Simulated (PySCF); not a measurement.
# C₂H₈BOP: core binding energies at several levels of theory, part 2 of 4

PySCF 2.14.0. Atoms count from 0.

### 5 X-ray photoelectron lines: PBE0, X2C

What the job is given:

```
{"job": {"kind": "xps", "xc": "PBE0"}, "charge": 0, "multiplicity": 1}
C      2.749521     0.522989     0.081191
C      1.644480    -0.229925     0.085101
O      0.438309     0.217875    -0.282600
B     -0.690029    -0.678188    -0.236934
P     -2.215892     0.366446    -0.946687
H      2.716459     1.569724    -0.230043
H      3.701429     0.093589     0.393580
H      1.684875    -1.282979     0.400763
H     -1.119319    -0.988131     0.873299
H     -0.684999    -1.626823    -1.019807
H     -2.634305     1.538566    -0.270423
H     -3.420174    -0.372127    -0.974711
H     -2.164356     0.852044    -2.275931
```

With the program's defaults for keys left out, this is: delta-SCF UKS PBE0, pcX-2 on the ionised atom, pcseg-1 elsewhere, spin-free X2C.

The program printed:

```text
ground state, core basis on atom 0 (C), 145 functions
  cycle   1  E = -522.79005406  |g| = 5.80e-01
  cycle   2  E = -522.72259885  |g| = 8.45e-01
  cycle   3  E = -522.86867838  |g| = 1.26e-01
  cycle   4  E = -522.87182857  |g| = 4.47e-02
  cycle   5  E = -522.87223278  |g| = 1.76e-02
  cycle   6  E = -522.87232271  |g| = 2.22e-03
  cycle   7  E = -522.87232489  |g| = 3.90e-04
  E(ground) = -522.87241000 Eh
hole in C 1s of atom 0
  cycle   1  E = -511.69445031  |g| = 1.51e+00
  cycle   2  E = -511.20640167  |g| = 1.69e+00
  cycle   3  E = -512.18169460  |g| = 4.48e-01
  cycle   4  E = -512.22203733  |g| = 3.32e-01
  cycle   5  E = -512.26439366  |g| = 4.09e-02
  cycle   6  E = -512.26500698  |g| = 1.38e-02
  cycle   7  E = -512.26512727  |g| = 3.17e-03
  cycle   8  E = -512.26514023  |g| = 1.63e-03
  cycle   9  E = -512.26514405  |g| = 7.98e-04
  cycle  10  E = -512.26514665  |g| = 2.40e-04
  E(ion) = -512.26523329 Eh   <S^2> = 0.7703   hole on atom = 1.000   binding energy = 288.636 eV
ground state, core basis on atom 1 (C), 145 functions
  cycle   1  E = -522.87427866  |g| = 6.06e-02
  cycle   2  E = -522.87414007  |g| = 3.17e-02
  cycle   3  E = -522.87416877  |g| = 2.92e-02
  cycle   4  E = -522.87438158  |g| = 4.46e-03
  cycle   5  E = -522.87438711  |g| = 3.89e-04
  E(ground) = -522.87463324 Eh
hole in C 1s of atom 1
  cycle   1  E = -511.62206480  |g| = 1.51e+00
  cycle   2  E = -510.98083611  |g| = 1.83e+00
  cycle   3  E = -512.10988942  |g| = 3.99e-01
  cycle   4  E = -512.15059991  |g| = 2.49e-01
  cycle   5  E = -512.18027539  |g| = 8.07e-02
  cycle   6  E = -512.18283935  |g| = 1.79e-02
  cycle   7  E = -512.18308306  |g| = 5.80e-03
  cycle   8  E = -512.18320846  |g| = 4.25e-03
  cycle   9  E = -512.18332049  |g| = 2.74e-03
  cycle  10  E = -512.18338225  |g| = 1.22e-03
  cycle  11  E = -512.18338654  |g| = 3.17e-04
  E(ion) = -512.18360890 Eh   <S^2> = 0.8124   hole on atom = 1.000   binding energy = 290.918 eV
ground state, core basis on atom 2 (O), 145 functions
  cycle   1  E = -522.89937908  |g| = 9.15e-02
  cycle   2  E = -522.89913111  |g| = 4.72e-02
  cycle   3  E = -522.89910144  |g| = 4.87e-02
  cycle   4  E = -522.89952548  |g| = 4.57e-03
  cycle   5  E = -522.89952987  |g| = 5.31e-04
  cycle   6  E = -522.89953073  |g| = 1.27e-04
  E(ground) = -522.89998275 Eh
hole in O 1s of atom 2
  cycle   1  E = -502.33899376  |g| = 2.24e+00
  cycle   2  E = -501.94980264  |g| = 2.14e+00
  cycle   3  E = -503.08934717  |g| = 4.31e-01
  cycle   4  E = -503.11543366  |g| = 3.22e-01
  cycle   5  E = -503.16976894  |g| = 3.85e-02
  cycle   6  E = -503.17031204  |g| = 9.12e-03
  cycle   7  E = -503.17035648  |g| = 1.79e-03
  cycle   8  E = -503.17035879  |g| = 5.13e-04
  cycle   9  E = -503.17035850  |g| = 2.28e-04
  E(ion) = -503.17080401 Eh   <S^2> = 0.7580   hole on atom = 1.000   binding energy = 536.858 eV
ground state, core basis on atom 3 (B), 145 functions
  cycle   1  E = -522.86550686  |g| = 6.49e-02
  cycle   2  E = -522.86489197  |g| = 7.48e-02
  cycle   3  E = -522.86584908  |g| = 1.88e-02
  cycle   4  E = -522.86590907  |g| = 7.38e-03
  cycle   5  E = -522.86592587  |g| = 9.97e-04
  cycle   6  E = -522.86592567  |g| = 1.51e-04
  E(ground) = -522.86624965 Eh
hole in B 1s of atom 3
  cycle   1  E = -515.27802792  |g| = 1.18e+00
  cycle   2  E = -514.42574404  |g| = 1.57e+00
  cycle   3  E = -515.61737959  |g| = 3.95e-01
  cycle   4  E = -515.69664386  |g| = 1.30e-01
  cycle   5  E = -515.70471850  |g| = 4.45e-02
  cycle   6  E = -515.70543261  |g| = 2.94e-02
  cycle   7  E = -515.70587445  |g| = 4.13e-03
  cycle   8  E = -515.70588942  |g| = 2.95e-03
  cycle   9  E = -515.70589602  |g| = 1.13e-03
  cycle  10  E = -515.70589729  |g| = 3.91e-04
  E(ion) = -515.70617973 Eh   <S^2> = 0.7653   hole on atom = 1.000   binding energy = 194.835 eV
ground state, core basis on atom 4 (P), 156 functions
  cycle   1  E = -522.96615753  |g| = 2.42e-01
  cycle   2  E = -522.96622536  |g| = 2.67e-02
  cycle   3  E = -522.96620988  |g| = 2.19e-02
  cycle   4  E = -522.96627575  |g| = 8.44e-03
  cycle   5  E = -522.96629026  |g| = 1.08e-03
  cycle   6  E = -522.96629044  |g| = 2.66e-04
  E(ground) = -522.96667903 Eh
hole in P 1s of atom 4
  cycle   1  E = -442.83705356  |g| = 4.76e+00
  cycle   2  E = -441.42415329  |g| = 2.51e+00
  cycle   3  E = -438.89528970  |g| = 2.16e+00
  cycle   4  E = -443.88728181  |g| = 3.54e-01
  cycle   5  E = -443.93830495  |g| = 2.34e-01
  cycle   6  E = -443.96582290  |g| = 6.56e-02
  cycle   7  E = -443.96794852  |g| = 2.96e-02
  cycle   8  E = -443.96849425  |g| = 1.02e-02
  cycle   9  E = -443.96860609  |g| = 5.20e-03
  cycle  10  E = -443.96864035  |g| = 2.16e-03
  cycle  11  E = -443.96864281  |g| = 6.94e-04
  cycle  12  E = -443.96864345  |g| = 2.72e-04
  E(ion) = -443.96901841 Eh   <S^2> = 0.7519   hole on atom = 1.000   binding energy = 2149.636 eV
hole in P 2p of atom 4
  cycle   1  E = -517.51120132  |g| = 1.36e+00
  cycle   2  E = -515.97841845  |g| = 1.67e+00
  cycle   3  E = -517.61934747  |g| = 6.34e-01
  cycle   4  E = -517.86639164  |g| = 1.29e-01
  cycle   5  E = -517.88033065  |g| = 6.92e-02
  cycle   6  E = -517.88251150  |g| = 3.34e-02
  cycle   7  E = -517.88297784  |g| = 1.16e-02
  cycle   8  E = -517.88304455  |g| = 1.95e-03
  cycle   9  E = -517.88304541  |g| = 5.79e-04
  cycle  10  E = -517.88304548  |g| = 2.31e-04
  E(ion) = -517.88339679 Eh   <S^2> = 0.7526   hole on atom = 1.002   binding energy = 138.323 eV
  2p3/2 = 138.091 eV   2p1/2 = 138.974 eV
```

It took 45 s on 1 thread of Arm Neoverse V1, shared host; peak memory 0.62 GiB.

The holes in one table. −ε is the ground-state orbital energy:

| hole | stands for | environment | ΔSCF (eV; 2p as the shell's mean) | −ε (eV) | ⟨S²⟩ |
| --- | --- | --- | --- | --- | --- |
| C1s on C0 | C0 | β carbon of an enol-ether or enamine type C=C | 288.64 | 277.2 | 0.770 |
| C1s on C1 | C1 | alkene carbon bearing oxygen | 290.92 | 279.2 | 0.812 |
| O1s on O2 | O2 | oxygen bonded to C, B | 536.86 | 522.7 | 0.758 |
| B1s on B3 | B3 | boron bonded to O, P, 2 H | 194.84 | 184.4 | 0.765 |
| P1s on P4 | P4 | phosphorus bonded to B, 3 H | 2149.64 | 2108.3 | 0.752 |
| P2p on P4 | P4 | phosphorus bonded to B, 3 H | 138.39 | 130.8 | 0.753 |

With the spin-orbit splitting: P4 2p3/2 138.09, 2p1/2 138.97 eV. The table gives each 2p level as the mean over the whole 2p shell (two parts 2p3/2, one part 2p1/2), which differs a little from the single hole in the log.

### 6 Core holes by ΔSCF: PBE, X2C

Settings changed since step 5:

```diff
@@ -1,2 +1,2 @@
-{"job": {"kind": "xps", "xc": "PBE0"}, "charge": 0, "multiplicity": 1}
+{"job": {"kind": "xps", "xc": "PBE"}, "charge": 0, "multiplicity": 1}
 C      2.749521     0.522989     0.081191
```

With the program's defaults for keys left out, this is: delta-SCF UKS PBE, pcX-2 on the ionised atom, pcseg-1 elsewhere, spin-free X2C.

The program printed:

```text
ground state, core basis on atom 0 (C), 145 functions
  cycle   1  E = -522.70442094  |g| = 6.96e-01
  cycle   2  E = -521.84944602  |g| = 1.91e+00
  cycle   3  E = -522.80669058  |g| = 2.92e-01
  cycle   4  E = -522.81405097  |g| = 2.39e-01
  cycle   5  E = -522.82731253  |g| = 6.91e-02
  cycle   6  E = -522.82875172  |g| = 1.45e-02
  cycle   7  E = -522.82883225  |g| = 3.32e-03
  cycle   8  E = -522.82883398  |g| = 1.09e-03
  cycle   9  E = -522.82883407  |g| = 2.93e-04
  E(ground) = -522.82896674 Eh
hole in C 1s of atom 0
  cycle   1  E = -511.66420055  |g| = 1.52e+00
  cycle   2  E = -510.38883187  |g| = 2.15e+00
  cycle   3  E = -512.04504376  |g| = 6.52e-01
  cycle   4  E = -512.08358482  |g| = 6.18e-01
  cycle   5  E = -512.23267252  |g| = 7.62e-02
  cycle   6  E = -512.23453845  |g| = 4.45e-02
  cycle   7  E = -512.23558250  |g| = 8.68e-03
  cycle   8  E = -512.23561352  |g| = 3.58e-03
  cycle   9  E = -512.23561940  |g| = 5.20e-04
  cycle  10  E = -512.23562070  |g| = 2.22e-04
  E(ion) = -512.23576754 Eh   <S^2> = 0.7650   hole on atom = 1.000   binding energy = 288.256 eV
ground state, core basis on atom 1 (C), 145 functions
  cycle   1  E = -522.83032094  |g| = 7.55e-02
  cycle   2  E = -522.82965788  |g| = 5.65e-02
  cycle   3  E = -522.82937469  |g| = 6.39e-02
  cycle   4  E = -522.83041371  |g| = 1.77e-02
  cycle   5  E = -522.83048165  |g| = 1.72e-03
  cycle   6  E = -522.83048328  |g| = 3.59e-04
  E(ground) = -522.83083501 Eh
hole in C 1s of atom 1
  cycle   1  E = -511.59504955  |g| = 1.52e+00
  cycle   2  E = -510.02506740  |g| = 2.37e+00
  cycle   3  E = -512.04960220  |g| = 4.78e-01
  cycle   4  E = -512.02000695  |g| = 5.11e-01
  cycle   5  E = -512.13677451  |g| = 2.05e-01
  cycle   6  E = -512.15640029  |g| = 3.25e-02
  cycle   7  E = -512.15699403  |g| = 1.18e-02
  cycle   8  E = -512.15707837  |g| = 4.34e-03
  cycle   9  E = -512.15709358  |g| = 1.58e-03
  cycle  10  E = -512.15709942  |g| = 9.00e-04
  cycle  11  E = -512.15710113  |g| = 4.97e-04
  E(ion) = -512.15742489 Eh   <S^2> = 0.7752   hole on atom = 1.000   binding energy = 290.438 eV
ground state, core basis on atom 2 (O), 145 functions
  cycle   1  E = -522.85451932  |g| = 1.15e-01
  cycle   2  E = -522.85321042  |g| = 9.14e-02
  cycle   3  E = -522.85272306  |g| = 1.01e-01
  cycle   4  E = -522.85466296  |g| = 1.98e-02
  cycle   5  E = -522.85476966  |g| = 9.85e-04
  cycle   6  E = -522.85476936  |g| = 3.71e-04
  E(ground) = -522.85539043 Eh
hole in O 1s of atom 2
  cycle   1  E = -502.29993825  |g| = 2.26e+00
  cycle   2  E = -501.13106688  |g| = 2.64e+00
  cycle   3  E = -502.84442478  |g| = 7.45e-01
  cycle   4  E = -502.87710556  |g| = 6.66e-01
  cycle   5  E = -503.12987929  |g| = 9.56e-02
  cycle   6  E = -503.13299615  |g| = 3.14e-02
  cycle   7  E = -503.13349665  |g| = 6.59e-03
  cycle   8  E = -503.13351548  |g| = 1.21e-03
  cycle   9  E = -503.13351552  |g| = 3.10e-04
  E(ion) = -503.13414259 Eh   <S^2> = 0.7564   hole on atom = 1.000   binding energy = 536.642 eV
ground state, core basis on atom 3 (B), 145 functions
  cycle   1  E = -522.82139081  |g| = 7.32e-02
  cycle   2  E = -522.81967849  |g| = 1.06e-01
  cycle   3  E = -522.82146358  |g| = 3.95e-02
  cycle   4  E = -522.82167722  |g| = 2.22e-02
  cycle   5  E = -522.82182440  |g| = 3.19e-03
  cycle   6  E = -522.82182725  |g| = 4.82e-04
  E(ground) = -522.82226584 Eh
hole in B 1s of atom 3
  cycle   1  E = -515.24248909  |g| = 1.19e+00
  cycle   2  E = -512.69262108  |g| = 2.26e+00
  cycle   3  E = -515.47210530  |g| = 5.79e-01
  cycle   4  E = -515.63408342  |g| = 2.75e-01
  cycle   5  E = -515.66248353  |g| = 1.61e-01
  cycle   6  E = -515.67070726  |g| = 8.24e-02
  cycle   7  E = -515.67424350  |g| = 1.42e-02
  cycle   8  E = -515.67433645  |g| = 4.95e-03
  cycle   9  E = -515.67434672  |g| = 7.75e-04
  cycle  10  E = -515.67434843  |g| = 1.81e-04
  E(ion) = -515.67472911 Eh   <S^2> = 0.7632   hole on atom = 1.000   binding energy = 194.494 eV
ground state, core basis on atom 4 (P), 156 functions
  cycle   1  E = -522.92327867  |g| = 3.10e-01
  cycle   2  E = -522.92330071  |g| = 4.56e-02
  cycle   3  E = -522.92303173  |g| = 5.14e-02
  cycle   4  E = -522.92339314  |g| = 2.39e-02
  cycle   5  E = -522.92350225  |g| = 5.43e-03
  cycle   6  E = -522.92351093  |g| = 1.38e-03
  cycle   7  E = -522.92350945  |g| = 1.71e-04
  E(ground) = -522.92401540 Eh
hole in P 1s of atom 4
  cycle   1  E = -442.83340750  |g| = 4.79e+00
  cycle   2  E = -437.42089361  |g| = 3.46e+00
  cycle   3  E = -408.96489086  |g| = 4.82e+00
  cycle   4  E = -443.58498100  |g| = 7.46e-01
  cycle   5  E = -442.53508919  |g| = 1.30e+00
  cycle   6  E = -443.89680638  |g| = 4.15e-01
  cycle   7  E = -443.94901126  |g| = 1.97e-01
  cycle   8  E = -443.96611190  |g| = 1.34e-01
  cycle   9  E = -443.97439221  |g| = 5.26e-02
  cycle  10  E = -443.97586483  |g| = 1.46e-02
  cycle  11  E = -443.97600690  |g| = 3.82e-03
  cycle  12  E = -443.97601802  |g| = 1.35e-03
  cycle  13  E = -443.97601945  |g| = 4.71e-04
  E(ion) = -443.97648720 Eh   <S^2> = 0.7526   hole on atom = 1.000   binding energy = 2148.272 eV
hole in P 2p of atom 4
  cycle   1  E = -517.48107620  |g| = 1.38e+00
  cycle   2  E = -512.42043187  |g| = 2.51e+00
  cycle   3  E = -516.38193499  |g| = 1.44e+00
  cycle   4  E = -517.75594614  |g| = 3.69e-01
  cycle   5  E = -517.73908503  |g| = 4.78e-01
  cycle   6  E = -517.84568561  |g| = 1.53e-01
  cycle   7  E = -517.85510304  |g| = 6.40e-02
  cycle   8  E = -517.85704380  |g| = 3.59e-02
  cycle   9  E = -517.85775070  |g| = 7.43e-03
  cycle  10  E = -517.85779504  |g| = 1.55e-03
  cycle  11  E = -517.85779686  |g| = 3.33e-04
  E(ion) = -517.85823509 Eh   <S^2> = 0.7518   hole on atom = 1.002   binding energy = 137.847 eV
  2p3/2 = 137.621 eV   2p1/2 = 138.513 eV
```

Run time: 24 s. Hardware: 1 thread of Arm Neoverse V1, shared host; peak memory 0.53 GiB.

Binding energies by hole, beside the orbital energy of the ground state; the difference holds orbital relaxation and, for a density functional, its self-interaction error:

| hole | stands for | environment | ΔSCF (eV; 2p as the shell's mean) | −ε (eV) | ⟨S²⟩ |
| --- | --- | --- | --- | --- | --- |
| C1s on C0 | C0 | β carbon of an enol-ether or enamine type C=C | 288.26 | 267.9 | 0.765 |
| C1s on C1 | C1 | alkene carbon bearing oxygen | 290.44 | 269.8 | 0.775 |
| O1s on O2 | O2 | oxygen bonded to C, B | 536.64 | 510.3 | 0.756 |
| B1s on B3 | B3 | boron bonded to O, P, 2 H | 194.49 | 176.9 | 0.763 |
| P1s on P4 | P4 | phosphorus bonded to B, 3 H | 2148.27 | 2083.2 | 0.753 |
| P2p on P4 | P4 | phosphorus bonded to B, 3 H | 137.92 | 124.6 | 0.752 |

With the spin-orbit splitting: P4 2p3/2 137.62, 2p1/2 138.51 eV. The table gives each 2p level as the mean over the whole 2p shell (two parts 2p3/2, one part 2p1/2), which differs a little from the single hole in the log.

(Continued in part 3 of 4.)
